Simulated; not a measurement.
# Hafnium, beta-Sn type under revPBE: structure, energy and stiffness

What does revPBE give for hafnium in the beta-Sn type structure? We relax it, solve it on a dense k-mesh, then scale the cell to 7 volumes from 88 to 112 % of the relaxed one and try a fit of the equation of state. Spin polarisation is left out. The k-meshes are 12×12×8 for the relaxation; 18×18×17 for the dense run; 12×12×11 for the volumes.

Program: an electronic-structure code. Level of theory: DFT revPBE, plane waves (420 eV) with PAW, scalar-relativistic; PBE-made PAW files. These are calculated values, not measurements.

### 1 The structure to begin with

The structure is tetragonal, space group I4_1/amd (No. 141). Conventional cell: a = 5.563 Å, b = 5.563 Å, c = 3.037 Å, α = 90.00°, β = 90.00°, γ = 90.00°. Hf (site symmetry -4m2) has 6 Hf at 2.88 to 3.04 Å as nearest neighbours.

As a file:

```cif
data_structure
_symmetry_space_group_name_H-M 'P 1'
_symmetry_Int_Tables_number 1
_cell_length_a 4.2166
_cell_length_b 4.2166
_cell_length_c 4.2166
_cell_angle_alpha 97.454
_cell_angle_beta 97.454
_cell_angle_gamma 137.779
_cell_volume 47.00
loop_
_atom_site_label
_atom_site_type_symbol
_atom_site_fract_x
_atom_site_fract_y
_atom_site_fract_z
_atom_site_occupancy
Hf1 Hf 0.00000 0.00000 0.00000 1
Hf2 Hf 0.75000 0.25000 0.50000 1
```

### 2 Geometry optimisation

input.yaml reads:

```yaml
crystal:
  lattice:
    - [-2.7814895756, 2.7814895756, 1.5186933083]
    - [2.7814895756, -2.7814895756, 1.5186933083]
    - [2.7814895756, 2.7814895756, -1.5186933083]
  atoms:
    - { symbol: Hf, position: [0.0, 0.0, 0.0] }
    - { symbol: Hf, position: [0.75, 0.25, 0.5] }
hamiltonian:
  xc: revpbe
  pseudopotentials:
    kind: paw
    paw:
      Hf: "pseudopotentials/Hf.paw"
basis:
  ecutwfc: 420
  fft_grid_basis: typed
kpoints:
  mp_grid: { grid: [12, 12, 8], shift: [0, 0, 0] }
magnetization:
  spin_polarized: false
scf:
  occupations: { method: fermi_dirac, width: 0.1 }
relax:
  max_steps: 60
  f_tol: 0.01
  cell: {}
```

What it wrote:

```text
Warning: crystal.symmetry: narrowed to the stabiliser of the k-point mesh — unitary ops 16 → 4; excluded 12 operations that carry a point of the 12×12×8 mesh (shift [0, 0, 0]) off the mesh (the run samples exactly the mesh kpoints.mp_grid names, as under crystal.symmetry.detect: false, and its converged state has the mesh's symmetry, not the crystal's; ε∞, the Born charges and the force constants of a linear response (`dielectric:` by the response, `phonons.method: dfpt`) are averaged over those of the crystal's operations that the state keeps within a tolerance, where `mesh_tensors`, `unaveraged_element` or `gamma_mean_max_change_ev_ang2` stands beside them; a row that `dielectric.field_direction` solves alone is averaged likewise, with nothing beside; a Γ-centred mesh of equal divisions is mapped onto itself by every operation and keeps the whole group, as does a half-shifted one under kpoints.further_shifts: images)
Warning: RAYON_NUM_THREADS=2 ignored (pool sized by the plan → 2); use --threads N
Engine: dft, x86_64-unknown-linux-gnu
Pseudopotentials: kind: paw
Pseudopotential: Hf, paw, valence charge 26, recommended cutoff 420 eV (normal), <dir>
Functional definition: revPBE
  parameter kappa = 1.245
  parameter beta = 0.06672455060314922
  exchange = pbe_x(kappa = kappa, mu = beta*pi^2/3)
  correlation = pbe_c(beta = beta)
Crystal: 2 atoms, lattice volume = 46.999 Å³
Basis set: ecut = 420 eV, 893 PW (Γ), exchange–correlation on 60×60×60 points (8 copies of the dense FFT grid, shifted against one another)
Bands: 32, of which v1, the nominal top of the filled ones, is band 26 counted from 1 (25 counted from 0)
Symmetry: 4 space group operations
k-points: 320 of 1152
Non-local potential: Hf, projectors of the file, l = 0: 3, l = 1: 2, l = 2: 2, l = 3: 3
PAW form: soft (Blöchl's): semilocal exchange-correlation on the pseudo side does not see the compensation charge
PAW frozen core: Hf, regenerated for the run's functional, and the local potential with it (the file was generated under x = pbe(κ = 0.804, μ = 0.2195149727645171), c = pbe(β = 0.06672455060314922))
PAW one-centre angular grid: Hf, 590 points (default); XC on 64 Gauss nodes
Initial density: superposition of atomic densities (neutral atoms: chi_scale 0, normalization atom), corrected by the library's trained network
Initial wavefunctions: pseudopotential atomic-orbital guess
Functional: x = revpbe(κ = 1.245, μ = 0.2195149727645171), c = pbe(β = 0.06672455060314922)
SCF iter   1: F=—  HF=-31459.109463 eV  |F-HF|=—  |Δ(HF+E_count)|=         —  Δρ=4.18e-3  dr2=6.47e-3  ethr=1.77e-3  ⟨swp⟩=4.8  Hψ=33853  notcnv=0  defer=4
preconditioner: auto → Kerker (q_TF=auto, 2.775 Å⁻¹)  [metal: Δε(μ)=0.012 eV  Ē_g=17.447 eV  σ=0.100 eV  W_gap=0.03  n_scr=16 (ndim 8)  ℏωp=37.5 eV  f_vac=0.000  D(μ)=2.44/eV (n_scr^D=16)]
SCF iter   2: F=—  HF=-31459.109801 eV  |F-HF|=—  |Δ(HF+E_count)|=   3.38e-4  Δρ=2.64e-3  dr2=2.70e-3  ethr=1.25e-5  ⟨swp⟩=2.0  Hψ=13991  notcnv=0  defer=7
SCF iter   3: F=—  HF=-31459.110051 eV  |F-HF|=—  |Δ(HF+E_count)|=   2.50e-4  Δρ=5.09e-4  dr2=8.76e-5  ethr=5.20e-6  ⟨swp⟩=2.6  Hψ=17405  notcnv=0  defer=7
SCF iter   4: F=—  HF=-31459.109922 eV  |F-HF|=—  |Δ(HF+E_count)|=   1.29e-4  Δρ=3.26e-4  dr2=3.58e-5  ethr=1.69e-7  ⟨swp⟩=2.1  Hψ=18907  notcnv=0  defer=7
SCF iter   5: F=—  HF=-31459.109900 eV  |F-HF|=—  |Δ(HF+E_count)|=   2.20e-5  Δρ=7.20e-5  dr2=1.49e-6  ethr=6.88e-8  ⟨swp⟩=2.0  Hψ=11483  notcnv=0  defer=7
SCF iter   6: F=—  HF=-31459.109900 eV  |F-HF|=—  |Δ(HF+E_count)|=   6.21e-7  Δρ=1.97e-5  dr2=1.04e-7  ethr=2.86e-9  ⟨swp⟩=2.1  Hψ=18680  notcnv=0  defer=7
SCF iter   7: F=-31459.109900 eV  HF=-31459.109900 eV  |F-HF|=4.08e-9  |Δ(HF+E_count)|=   3.42e-8  Δρ=6.14e-6  dr2=1.30e-8  ethr=1.92e-10  ⟨swp⟩=5.3  Hψ=43714  notcnv=0
SCF 1 converged in 7 iterations: F = -31459.109900 eV  dr2 = 1.30e-8
relax step   1: F+E_penalty+E_count = -31459.10990017 eV  Δ(F+E_penalty+E_count) = +0.000e0 eV  max|allowed force component| = 7.543e-4 eV/Å  Δτ_max = 0.0000 Å  P = +1.230 GPa  Ω = 46.999 Å³  (7 SCF iters, dr2 threshold 1.00e-7 eV, accepted)
Crystal: 2 atoms, lattice volume = 48.438 Å³
Basis set: ecut = 420 eV, 941 PW (Γ), exchange–correlation on 60×60×60 points (8 copies of the dense FFT grid, shifted against one another)
Initial density: handed on by an earlier stage of this run
Initial wavefunctions: those handed on with the density
iter 1 solved again at ethr=1.71e-6 eV; its pass at ethr=3.10e-3 eV (dr2=8.89e-4 eV) is discarded
SCF iter   1: F=—  HF=-31459.112389 eV  |F-HF|=—  |Δ(HF+E_count)|=         —  Δρ=1.53e-3  dr2=8.95e-4  ethr=1.71e-6  ⟨swp⟩=2.0  Hψ=54938  notcnv=0
preconditioner: auto → Kerker (q_TF=auto, 2.761 Å⁻¹)  [metal: Δε(μ)=0.011 eV  Ē_g=17.426 eV  σ=0.100 eV  W_gap=0.03  n_scr=16 (ndim 8)  ℏωp=37.0 eV  f_vac=0.000  D(μ)=2.54/eV (n_scr^D=16)]
SCF iter   2: F=—  HF=-31459.112210 eV  |F-HF|=—  |Δ(HF+E_count)|=   1.79e-4  Δρ=8.27e-4  dr2=3.17e-4  ethr=1.71e-6  ⟨swp⟩=2.0  Hψ=18579  notcnv=0
SCF iter   3: F=—  HF=-31459.112164 eV  |F-HF|=—  |Δ(HF+E_count)|=   4.55e-5  Δρ=2.66e-4  dr2=3.18e-5  ethr=6.10e-7  ⟨swp⟩=2.0  Hψ=15849  notcnv=0
SCF iter   4: F=—  HF=-31459.112103 eV  |F-HF|=—  |Δ(HF+E_count)|=   6.09e-5  Δρ=1.15e-4  dr2=4.95e-6  ethr=6.12e-8  ⟨swp⟩=2.0  Hψ=18626  notcnv=0
SCF iter   5: F=—  HF=-31459.112102 eV  |F-HF|=—  |Δ(HF+E_count)|=   1.58e-6  Δρ=1.78e-5  dr2=1.28e-7  ethr=3.85e-10  ⟨swp⟩=3.9  Hψ=47217  notcnv=0
SCF iter   6: F=-31459.112102 eV  HF=-31459.112102 eV  |F-HF|=1.79e-8  |Δ(HF+E_count)|=   7.28e-8  Δρ=7.54e-6  dr2=2.31e-8  ethr=2.46e-10  ⟨swp⟩=4.0  Hψ=36674  notcnv=0
SCF 2 converged in 6 iterations: F = -31459.112102 eV  dr2 = 2.31e-8
relax step   2: F+E_penalty+E_count = -31459.11210183 eV  Δ(F+E_penalty+E_count) = -2.202e-3 eV  max|allowed force component| = 2.616e-3 eV/Å  Δτ_max = 0.0004 Å  P = -1.141 GPa  Ω = 48.438 Å³  energy of the carried Pulay correction = -2.989e-4 eV  (6 SCF iters, dr2 threshold 2.00e-7 eV, accepted)
Crystal: 2 atoms, lattice volume = 47.778 Å³
Basis set: ecut = 420 eV, 909 PW (Γ), exchange–correlation on 60×60×60 points (8 copies of the dense FFT grid, shifted against one another)
iter 1 solved again at ethr=1.52e-7 eV; its pass at ethr=3.10e-3 eV (dr2=7.93e-5 eV) is discarded
SCF iter   1: F=—  HF=-31459.114773 eV  |F-HF|=—  |Δ(HF+E_count)|=         —  Δρ=4.22e-4  dr2=3.38e-5  ethr=1.52e-7  ⟨swp⟩=3.3  Hψ=55148  notcnv=0
preconditioner: auto → Kerker (q_TF=auto, 2.767 Å⁻¹)  [metal: Δε(μ)=0.006 eV  Ē_g=17.415 eV  σ=0.100 eV  W_gap=0.01  n_scr=16 (ndim 8)  ℏωp=37.2 eV  f_vac=0.000  D(μ)=2.52/eV (n_scr^D=16)]
SCF iter   2: F=—  HF=-31459.114734 eV  |F-HF|=—  |Δ(HF+E_count)|=   3.91e-5  Δρ=1.90e-4  dr2=9.22e-6  ethr=6.50e-8  ⟨swp⟩=2.0  Hψ=18322  notcnv=0
SCF iter   3: F=—  HF=-31459.114734 eV  |F-HF|=—  |Δ(HF+E_count)|=   4.34e-8  Δρ=1.01e-4  dr2=3.05e-6  ethr=1.77e-8  ⟨swp⟩=2.0  Hψ=17337  notcnv=0
SCF iter   4: F=—  HF=-31459.114735 eV  |F-HF|=—  |Δ(HF+E_count)|=   5.45e-7  Δρ=3.47e-5  dr2=6.14e-7  ethr=5.87e-9  ⟨swp⟩=2.0  Hψ=18592  notcnv=0
SCF iter   5: F=-31459.114734 eV  HF=-31459.114734 eV  |F-HF|=1.85e-8  |Δ(HF+E_count)|=   2.37e-7  Δρ=5.49e-6  dr2=1.87e-8  ethr=3.85e-10  ⟨swp⟩=4.5  Hψ=37966  notcnv=0
SCF 3 converged in 5 iterations: F = -31459.114734 eV  dr2 = 1.87e-8
relax step   3: F+E_penalty+E_count = -31459.11473429 eV  Δ(F+E_penalty+E_count) = -2.632e-3 eV  max|allowed force component| = 4.049e-3 eV/Å  Δτ_max = 0.0003 Å  P = -0.054 GPa  Ω = 47.778 Å³  energy of the carried Pulay correction = -1.587e-4 eV  (5 SCF iters, dr2 threshold 2.00e-7 eV, accepted)
[... from here on, the SCF cycles and remarks between the steps are left out ...]
relax step   4: F+E_penalty+E_count = -31459.11613856 eV  Δ(F+E_penalty+E_count) = -1.404e-3 eV  max|allowed force component| = 2.540e-2 eV/Å  Δτ_max = 0.0058 Å  P = +0.018 GPa  Ω = 47.740 Å³  energy of the carried Pulay correction = -1.503e-4 eV  (6 SCF iters, dr2 threshold 5.10e-8 eV, accepted)
relax step   5: F+E_penalty+E_count = -31459.17307057 eV  Δ(F+E_penalty+E_count) = -5.693e-2 eV  max|allowed force component| = 1.632e-1 eV/Å  Δτ_max = 0.0347 Å  P = +0.560 GPa  Ω = 47.533 Å³  energy of the carried Pulay correction = -1.070e-4 eV  (7 SCF iters, dr2 threshold 2.00e-7 eV, accepted)
relax step   6: F+E_penalty+E_count = -31459.30139814 eV  Δ(F+E_penalty+E_count) = -1.283e-1 eV  max|allowed force component| = 4.050e-2 eV/Å  Δτ_max = 0.0502 Å  P = +1.427 GPa  Ω = 47.388 Å³  energy of the carried Pulay correction = -7.900e-5 eV  (7 SCF iters, dr2 threshold 2.00e-7 eV, accepted)
relax step   7: F+E_penalty+E_count = -31459.42387383 eV  Δ(F+E_penalty+E_count) = -1.225e-1 eV  max|allowed force component| = 1.246e-1 eV/Å  Δτ_max = 0.0201 Å  P = +2.206 GPa  Ω = 47.219 Å³  energy of the carried Pulay correction = -4.688e-5 eV  (7 SCF iters, dr2 threshold 2.00e-7 eV, accepted)
relax step   8: F+E_penalty+E_count = -31459.52421358 eV  Δ(F+E_penalty+E_count) = -1.003e-1 eV  max|allowed force component| = 1.631e-1 eV/Å  Δτ_max = 0.0371 Å  P = +1.669 GPa  Ω = 48.027 Å³  energy of the carried Pulay correction = -2.157e-4 eV  (7 SCF iters, dr2 threshold 2.00e-7 eV, accepted)
relax step   9: F+E_penalty+E_count = -31459.64672481 eV  Δ(F+E_penalty+E_count) = -1.225e-1 eV  max|allowed force component| = 1.992e-1 eV/Å  Δτ_max = 0.0052 Å  P = +1.076 GPa  Ω = 48.299 Å³  energy of the carried Pulay correction = -2.632e-4 eV  (7 SCF iters, dr2 threshold 2.00e-7 eV, accepted)
relax step  10: F+E_penalty+E_count = -31459.81368988 eV  Δ(F+E_penalty+E_count) = -1.670e-1 eV  max|allowed force component| = 7.939e-2 eV/Å  Δτ_max = 0.0219 Å  P = -0.551 GPa  Ω = 48.250 Å³  energy of the carried Pulay correction = -2.370e-4 eV  (7 SCF iters, dr2 threshold 2.00e-7 eV, accepted)
relax step  11: F+E_penalty+E_count = -31459.91964279 eV  Δ(F+E_penalty+E_count) = -1.060e-1 eV  max|allowed force component| = 1.121e-1 eV/Å  Δτ_max = 0.0129 Å  P = +1.991 GPa  Ω = 46.645 Å³  energy of the carried Pulay correction = +1.258e-4 eV  (8 SCF iters, dr2 threshold 2.00e-7 eV, accepted)
relax step  12: F+E_penalty+E_count = -31459.95413336 eV  Δ(F+E_penalty+E_count) = -3.449e-2 eV  max|allowed force component| = 1.027e-1 eV/Å  Δτ_max = 0.0099 Å  P = +0.151 GPa  Ω = 47.150 Å³  energy of the carried Pulay correction = +3.323e-5 eV  (7 SCF iters, dr2 threshold 2.00e-7 eV, accepted)
relax step  13: F+E_penalty+E_count = -31459.95661771 eV  Δ(F+E_penalty+E_count) = -2.484e-3 eV  max|allowed force component| = 3.452e-2 eV/Å  Δτ_max = 0.0060 Å  P = +0.158 GPa  Ω = 47.281 Å³  energy of the carried Pulay correction = -5.256e-8 eV  (6 SCF iters, dr2 threshold 2.00e-7 eV, accepted)
relax step  14: F+E_penalty+E_count = -31459.95678135 eV  Δ(F+E_penalty+E_count) = -1.636e-4 eV  max|allowed force component| = 3.884e-3 eV/Å  Δτ_max = 0.0042 Å  P = -0.237 GPa  Ω = 47.521 Å³  energy of the carried Pulay correction = -5.189e-5 eV  (6 SCF iters, dr2 threshold 1.30e-7 eV, accepted)
relax step  15: F+E_penalty+E_count = -31459.95689740 eV  Δ(F+E_penalty+E_count) = -1.160e-4 eV  max|allowed force component| = 4.301e-4 eV/Å  Δτ_max = 0.0005 Å  P = -0.010 GPa  Ω = 47.427 Å³  energy of the carried Pulay correction = -3.195e-5 eV  (4 SCF iters, dr2 threshold 2.00e-7 eV, accepted)
relax step  16: F+E_penalty+E_count = -31460.01510344 eV  Δ(F+E_penalty+E_count) = -5.821e-2 eV  max|allowed force component| = 2.341e-3 eV/Å  Δτ_max = 0.0000 Å  P = +1.858 GPa  Ω = 47.427 Å³  stress off target by 4.28e0 GPa  SCF on the basis re-selected at this cell (its energy is not comparable with the rows above)  (8 SCF iters)
relax step  17: F+E_penalty+E_count = -31460.03189063 eV  Δ(F+E_penalty+E_count) = -1.679e-2 eV  max|allowed force component| = 1.287e-2 eV/Å  Δτ_max = 0.0072 Å  P = +0.681 GPa  Ω = 48.134 Å³  energy of the carried Pulay correction = -1.763e-4 eV  (6 SCF iters, dr2 threshold 2.00e-7 eV, accepted)
relax step  18: F+E_penalty+E_count = -31460.03486866 eV  Δ(F+E_penalty+E_count) = -2.978e-3 eV  max|allowed force component| = 3.174e-2 eV/Å  Δτ_max = 0.0111 Å  P = -0.091 GPa  Ω = 48.769 Å³  energy of the carried Pulay correction = -3.400e-4 eV  (6 SCF iters, dr2 threshold 2.00e-7 eV, accepted)
relax step  19: F+E_penalty+E_count = -31460.03529445 eV  Δ(F+E_penalty+E_count) = -4.258e-4 eV  max|allowed force component| = 2.044e-3 eV/Å  Δτ_max = 0.0044 Å  P = -0.006 GPa  Ω = 48.614 Å³  energy of the carried Pulay correction = -2.986e-4 eV  (6 SCF iters, dr2 threshold 1.63e-7 eV, accepted)
iter 1 solved again at ethr=7.56e-9 eV; its pass at ethr=3.10e-3 eV (dr2=3.93e-6 eV) is discarded
SCF iter   1: F=—  HF=-31460.035640 eV  |F-HF|=—  |Δ(HF+E_count)|=         —  Δρ=4.60e-5  dr2=1.56e-7  ethr=7.56e-9  ⟨swp⟩=3.4  Hψ=65233  notcnv=0
preconditioner: auto → Kerker (q_TF=auto, 2.759 Å⁻¹)  [metal: Δε(μ)=0.005 eV  Ē_g=17.423 eV  σ=0.100 eV  W_gap=0.01  n_scr=18 (ndim 8)  ℏωp=36.9 eV  f_vac=0.000  D(μ)=1.40/eV (n_scr^D=8)]
SCF iter   2: F=—  HF=-31460.035600 eV  |F-HF|=—  |Δ(HF+E_count)|=   4.01e-5  Δρ=2.65e-5  dr2=9.54e-8  ethr=3.00e-10  ⟨swp⟩=3.2  Hψ=22282  notcnv=0
SCF iter   3: F=—  HF=-31460.035600 eV  |F-HF|=—  |Δ(HF+E_count)|=   3.76e-8  Δρ=1.63e-5  dr2=2.93e-8  ethr=1.83e-10  ⟨swp⟩=2.0  Hψ=16335  notcnv=0
SCF iter   4: F=—  HF=-31460.035600 eV  |F-HF|=—  |Δ(HF+E_count)|=   4.80e-8  Δρ=2.54e-6  dr2=1.67e-9  ethr=5.64e-11  ⟨swp⟩=2.0  Hψ=18030  notcnv=0
SCF iter   5: F=—  HF=-31460.035600 eV  |F-HF|=—  |Δ(HF+E_count)|=   1.30e-9  Δρ=6.52e-7  dr2=2.82e-10  ethr=3.21e-12  ⟨swp⟩=2.0  Hψ=18577  notcnv=0
SCF iter   6: F=—  HF=-31460.035600 eV  |F-HF|=—  |Δ(HF+E_count)|=  6.18e-11  Δρ=1.48e-7  dr2=2.07e-11  ethr=1.00e-12  ⟨swp⟩=2.0  Hψ=14728  notcnv=0
SCF iter   7: F=-31460.035600 eV  HF=-31460.035600 eV  |F-HF|=7.28e-12  |Δ(HF+E_count)|=  3.64e-12  Δρ=4.74e-8  dr2=1.15e-12  ethr=1.00e-12  ⟨swp⟩=5.9  Hψ=49946  notcnv=0
SCF 20 converged in 7 iterations: F = -31460.035600 eV  dr2 = 1.15e-12
relax step  20: F+E_penalty+E_count = -31460.03560027 eV  Δ(F+E_penalty+E_count) = -3.058e-4 eV  max|allowed force component| = 2.021e-3 eV/Å  Δτ_max = 0.0000 Å  P = -0.008 GPa  Ω = 48.614 Å³  stress off target by 4.94e-2 GPa  SCF on the basis re-selected at this cell (its energy is not comparable with the rows above)  (7 SCF iters)
basis re-selected at this cell: Δ(F+E_penalty+E_count) = -3.058e-4 eV, ΔP = -0.003 GPa vs the last step (what re-selecting the basis moved, of the pressure what is left beyond the Pulay correction that the steps carried, after the strain that the cell walked since its last selection, with what the two solves' SCF thresholds leave and, on support functions, any second-order correction that the steps lacked; it is no measure of the basis error at this ecutwfc). This SCF's stress stands 4.94e-2 GPa from its target on what of the cell is left free (relax.cell.stress_tol is 5.00e-2 GPa) and its largest allowed force component is 2.02e-3 eV/Å (relax.f_tol is 1.00e-2 eV/Å): within both
SCF converged after 7 iterations
Free energy (F): -31460.035600 eV
Harris-Foulkes:  -31460.035600 eV  (|F-HF|=7.28e-12)
Internal energy: -31459.988070 eV  (E = F + TS)
E sigma→0 (E₀):  -31460.011835 eV
Entropy (-TS):   -0.047530 eV (-23.765 meV/atom)
Fermi energy:    18.057410 eV
--- Per-component energies (eV) ---
  E_band       = -22.211352
  E_kinetic    = 847.576446
  E_local      = -10987.574674  (includes V_loc(G=0)·N_el)
  E_nonlocal   = -2491.083976
  E_hartree    = 5147.360563
  E_xc         = -600.315524
  E_vxc        = -531.441019  (∫ρ·V_xc dr)
  E_paw        = -13872.695259  (= ΣΔE_a)
  E_vpaw       = 2845.590785  (= ΣTr[D̂ρ^β])
  E_aug_tail   = -0.000002  (compensation charges beyond the density's cutoff)
  E_ewald      = -9502.991308
  E_core_change = -0.264337  (= ΣΔE_core)
  E_smearing   = -0.047530  (= −TS)
  E_closure    = -0.000000  (closes the sum)
  Σ components = -31460.035600   (vs F -31460.035600, Δ=0.00e0)
--- Forces (eV/Å), atoms counted from 1 ---
  atom   1  Hf    -0.00202110     0.00202110     0.00000000
  atom   2  Hf     0.00202110    -0.00202110     0.00000000
  max |Σ_I F_I| component: 0.00e0 eV/Å
--- Stress (GPa, compression-positive) ---
       -0.014158       0.035203       0.012435
        0.035203      -0.014158       0.012435
        0.012435       0.012435       0.002998
  P = ⅓ Tr σ = -0.0084 GPa (-0.084 kbar)
--- Relaxed structure (18 steps of the walk, 18 accepted, 2 SCFs on fresh bases) ---
  F+E_penalty+E_count = -31460.03560027 eV   max|allowed force component| = 2.021e-3 eV/Å   (the final SCF, on the basis selected at the relaxed cell)
  cell:  # Å, volume = 48.6136 Å³
    - [-3.377058761750874, 3.8354759719005145, 1.5005692882921924]
    - [3.8354759719005145, -3.377058761750874, 1.5005692882921924]
    - [2.144903704733019, 2.144903704733019, -0.6609773283235493]
  atoms:
    - { symbol: Hf, position: [0.020158299180654683, -0.020158299180654683, 0.0] }
    - { symbol: Hf, position: [0.7298417008193454, 0.2701582991806546, 0.5000000000000001] }
```

It took 2 min on 2 threads of an x86-64 CPU, shared host; peak memory 0.67 GiB.

Step by step:

```tsv
step	energy change (meV/atom)	largest force (eV/Å)	pressure (GPa)	volume (Å³/atom)
1	0.00	0.0008	1.23	23.499
2	-1.10	0.0026	-1.14	24.219
3	-2.42	0.0040	-0.05	23.889
4	-3.12	0.0254	0.02	23.870
5	-31.59	0.1632	0.56	23.767
6	-95.75	0.0405	1.43	23.694
7	-156.99	0.1246	2.21	23.610
8	-207.16	0.1631	1.67	24.014
9	-268.41	0.1992	1.08	24.150
10	-351.89	0.0794	-0.55	24.125
11	-404.87	0.1121	1.99	23.323
12	-422.12	0.1027	0.15	23.575
13	-423.36	0.0345	0.16	23.640
14	-423.44	0.0039	-0.24	23.760
15	-423.50	0.0004	-0.01	23.714
16	-452.60	0.0023	1.86	23.714
17	-461.00	0.0129	0.68	24.067
18	-462.48	0.0317	-0.09	24.385
19	-462.70	0.0020	-0.01	24.307
20	-462.85	0.0020	-0.01	24.307
```

Steps that repeat a cell are solved on a basis chosen anew, so their changes of energy are no gain of the relaxation.

Changes in the cell that was computed:

|  | before | after | change |
| --- | --- | --- | --- |
| a (Å) | 4.217 | 5.326 | +26.3 % |
| b (Å) | 4.217 | 5.326 | +26.3 % |
| c (Å) | 4.217 | 3.105 | -26.4 % |
| α (°) | 97.45 | 90.03 | -7.6 % |
| β (°) | 97.45 | 90.03 | -7.6 % |
| γ (°) | 137.78 | 146.49 | +6.3 % |
| volume (Å³/atom) | 23.499 | 24.307 | +3.4 % |
| shortest distance (Å) | 2.883 | 3.055 | +6.0 % |
| space group (spins left aside) | I4_1/amd | C2/c | changed |

### 3 Single point on a dense mesh

input.yaml reads:

```yaml
crystal:
  lattice:
    - [-3.3770587618, 3.8354759719, 1.5005692883]
    - [3.8354759719, -3.3770587618, 1.5005692883]
    - [2.1449037047, 2.1449037047, -0.6609773283]
  atoms:
    - { symbol: Hf, position: [0.0201582992, 0.9798417008, 1.0] }
    - { symbol: Hf, position: [0.7298417008, 0.2701582992, 0.5] }
hamiltonian:
  xc: revpbe
  pseudopotentials:
    kind: paw
    paw:
      Hf: "pseudopotentials/Hf.paw"
basis:
  ecutwfc: 420
  fft_grid_basis: typed
kpoints:
  mp_grid: { grid: [18, 18, 17], shift: [0, 0, 0] }
magnetization:
  spin_polarized: false
scf:
  occupations: { method: fermi_dirac, width: 0.1 }
```

What it wrote, shortened:

```text
Warning: RAYON_NUM_THREADS=2 ignored (pool sized by the plan → 2); use --threads N
[...]
[... 3 set-up lines as earlier in the session ...]
[...]
Crystal: 2 atoms, lattice volume = 48.614 Å³
Basis set: ecut = 420 eV, 975 PW (Γ)
Bands: 32, of which v1, the nominal top of the filled ones, is band 26 counted from 1 (25 counted from 0)
[... 1 set-up line as earlier in the session ...]
Space group: C2/c (ITA 15), of the structure as read, at distance tolerance 3.6e-5 Å
k-points: 1459 of 5508
[...]
SCF iter   1: F=—  HF=-31460.034314 eV  |F-HF|=—  |Δ(HF+E_count)|=         —  Δρ=4.07e-3  dr2=4.14e-3  ethr=1.77e-3  ⟨swp⟩=4.0  Hψ=152652  notcnv=0
[...]
SCF iter   7: F=-31460.036153 eV  HF=-31460.036153 eV  |F-HF|=4.81e-9  |Δ(HF+E_count)|=   3.10e-8  Δρ=5.75e-6  dr2=1.30e-8  ethr=1.92e-10  ⟨swp⟩=3.1  Hψ=126754  notcnv=0
[...]
SCF converged after 7 iterations
Free energy (F): -31460.036153 eV
[...]
E sigma→0 (E₀):  -31460.012764 eV
Entropy (-TS):   -0.046777 eV (-23.389 meV/atom)
Fermi energy:    18.055892 eV
[...]
```

Run time: 21 s. Hardware: 2 threads of an x86-64 CPU, shared host; peak memory 1.6 GiB.

[end of part 1 of 2]
